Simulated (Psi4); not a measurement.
# SnH3O (SMILES [OH][SnH2]): a chain of runs, part 2 of 2

Psi4 1.11. The steps go on from the part before.

### 3 The harmonic vibrations at UHF/STO-3G (run 2)

The input, calc.inp:

```
memory 1600 mb

molecule m {
  0 2
  O
  Sn 1 R2
  H 1 R3 2 A3
  H 2 R4 1 A4 3 D4
  H 2 R5 4 A5 1 D5

  R2 = 1.95526
  R3 = 0.988558
  A3 = 107.39943
  R4 = 1.633089
  A4 = 107.6257
  D4 = 55.98953
  R5 = 1.629809
  A5 = 109.4772
  D5 = -112.76094
}

set {
  basis                      STO-3G
  reference                  uhf
  t                          298.15
  scf_type                   pk
  rotational_symmetry_number 1
}

result, w = frequencies('scf', return_wfn=True)
```

Run with:

```console
$ psi4 -n 1 calc.inp calc.out
```

calc.out (excerpt; [...] marks lines left out):

```text
[...]
  Running in c1 symmetry.
[...]
  Nuclear repulsion =  159.285268171492220
[...]
  Multiplicity = 2
[...]
  Nalpha       = 31
  Nbeta        = 30
[...]
    Number of basis functions: 35
[...]
   @UHF iter   1: -6038.64171416289992   -3.36708e+00   1.24801e-02 DIIS/ADIIS
[...]
  -Total Gradient:
     Atom            X                  Y                   Z
    ------   -----------------  -----------------  -----------------
       1        0.000012083827     0.000017741950    -0.000077996100
       2       -0.000008043885    -0.000093360919     0.000078677387
       3        0.000000512516     0.000000631231    -0.000023239828
       4       -0.000021450699     0.000026569100     0.000022061454
       5        0.000016898247     0.000048418632     0.000000497300
[...]
   @UHF iter  15: -6038.84355057182802   -6.36646e-12   7.31494e-09 DIIS
[...]
   @S^2 Observed:                7.532397064E-01
[...]
  @UHF Final Energy: -6038.84355057182802
   => Energetics <=
    Nuclear Repulsion Energy =            159.2852681714922198
    One-Electron Energy =               -8671.0007160169006966
    Two-Electron Energy =                2472.8718972735805437
    Total Energy =                      -6038.8435505718280183
  UHF NO Occupations:
  HONO-2 :   29  A 1.9997669
  HONO-1 :   30  A 1.9987055
[...]
  ==> Harmonic Vibrational Analysis <==
[...]
  Freq [cm^-1]                 230.3080            619.9794            659.0428
[...]
  Freq [cm^-1]                 720.7941            908.7217           1164.0771
[...]
  Freq [cm^-1]                2230.8443           2259.9804           4210.0327
[...]
  Total E_0, Enthalpy at 0 [K]                                                        -6038.81392578 [Eh]
[...]
  Total H, Enthalpy at  298.15 [K]                                                    -6038.80917819 [Eh]
[...]
  Total G, Gibbs energy at  298.15 [K]                                                -6038.84088050 [Eh]
[...]
```

On the terminal:

```text
Warning: used thermodynamics relations inappropriate for low-frequency modes: ['230.3080' '619.9794']
```

Wall time 11 s (1 thread of Intel Xeon Platinum 8259CL at 2.50GHz (Skylake/Cascade Lake), shared host); peak memory 0.21 GiB.

### 4 A single-point energy at UMP2/def2-TZVPP (density fitting, core potential, density fitting for correlation) (run 3)

The input, calc.dat:

```
memory 1600 MB

molecule system {
  0 2
  O
  Sn 1 1.95526
  H 1 0.988558 2 107.39943
  H 2 1.633089 1 107.6257 3 55.98953
  H 2 1.629809 4 109.4772 1 -112.76094
}

set globals {
  basis           def2-TZVPP
  reference       uhf
  num_frozen_docc 5
}

energy('mp2')
```

Run with:

```console
$ psi4 -i calc.dat -o calc.out -n 1
```

calc.out (excerpt; [...] marks lines left out):

```text
[...]
    !!!  WARNING: ECP capability is in beta. Please check occupations closely.  !!!
[...]
  Running in c1 symmetry.
[...]
  Nuclear repulsion =   74.425908197718641
[...]
  Multiplicity = 2
[...]
  Nalpha       = 17
  Nbeta        = 16
[...]
    Number of basis functions: 123
[...]
 WARNING: Atomic UHF is not converging! Try casting from a smaller basis or call Rob at CCMST.
   -------------------------
[...]
   @DF-UHF iter   1:  -289.80773329581734   -1.71866e+00   5.05046e-03 ADIIS/DIIS
[...]
   @DF-UHF iter  15:  -289.96338188165771   -6.70752e-12   5.83955e-09 DIIS
[...]
   @S^2 Observed:                7.552844234E-01
[...]
    Orbital Energies [Eh]
    ---------------------
    Alpha Occupied:
       1A    -20.541548     2A     -5.868343     3A     -4.060938
       4A     -4.055076     5A     -4.054423     6A     -1.360074
       7A     -1.328812     8A     -1.326469     9A     -1.320996
      10A     -1.320567    11A     -1.258271    12A     -0.695504
      13A     -0.610400    14A     -0.513601    15A     -0.496055
      16A     -0.460224    17A     -0.324111
    Alpha Virtual:
      18A      0.066641    19A      0.108127    20A      0.133061
      21A      0.176407    22A      0.190103    23A      0.195154
      24A      0.238131    25A      0.280115    26A      0.310114
[...]
  @DF-UHF Final Energy:  -289.96338188165771
   => Energetics <=
    Nuclear Repulsion Energy =             74.4259081977186412
    One-Electron Energy =                -630.0694173283332020
    Two-Electron Energy =                 265.6801272489568646
    Total Energy =                       -289.9633818816577104
  UHF NO Occupations:
  HONO-2 :   15  A 1.9994014
  HONO-1 :   16  A 1.9985698
[...]
 Multipole Moments:
 ------------------------------------------------------------------------------------
     Multipole            Electronic (a.u.)      Nuclear  (a.u.)        Total (a.u.)
 ------------------------------------------------------------------------------------
 L = 1.  Multiply by 2.5417464519 to convert [e a0] to [Debye]
 Dipole X            :          2.2644234           -2.1619692            0.1024542
 Dipole Y            :          0.2139214            0.3579136            0.5718350
 Dipole Z            :         18.0616341          -17.4670110            0.5946231
 Magnitude           :                                                    0.8313055
[...]
```

It took 5.1 s on 1 thread of Intel Xeon Platinum 8259CL at 2.50GHz (Skylake/Cascade Lake), shared host; peak memory 0.24 GiB.

### 5 Outcome

This closing draws on all 2 parts.

| quantity | value |
| --- | --- |
| run 1, UHF/STO-3G: total energy at the end | -6038.84355 Eh |
| run 1, UHF/STO-3G: dipole moment | 2.19 D |
| run 1, UHF/STO-3G: HOMO energy (highest over α and β) | -5.56 eV |
| run 1, UHF/STO-3G: LUMO energy (lowest over α and β) | 4.92 eV |
| run 1, UHF/STO-3G: ⟨S²⟩ | 0.753 |
| run 2, UHF/STO-3G: lowest harmonic wavenumber | 230 cm⁻¹ |
| run 2, UHF/STO-3G: highest harmonic wavenumber | 4210 cm⁻¹ |
| run 2, UHF/STO-3G: zero-point energy | 77.8 kJ/mol |
| run 2, UHF/STO-3G: ideal-gas entropy at 298.15 K (symmetry number 1 as used) | 66.7 cal/(mol K) |
| run 3, UMP2/def2-TZVPP: total energy | -290.52743 Eh |
| run 3, UMP2/def2-TZVPP: HOMO energy (Hartree–Fock orbitals) (highest over α and β) | -8.82 eV |
| run 3, UMP2/def2-TZVPP: LUMO energy (Hartree–Fock orbitals) (lowest over α and β) | 0.43 eV |
| run 3, UMP2/def2-TZVPP: correlation energy (5 core orbitals frozen) | -564.0 mEh |
| run 3, UMP2/def2-TZVPP: ⟨S²⟩ of the reference determinant | 0.755 |

**Reading.** The optimisation (run 1, UHF/STO-3G) took 8 steps and changed the energy by -0.372 eV. Relativity is left out (run 1, UHF/STO-3G) although the molecule holds a heavy atom. All 9 modes (run 2, UHF/STO-3G) are real, so the shape is a minimum at this level. Relativity is left out (run 2, UHF/STO-3G) although the molecule holds a heavy atom.
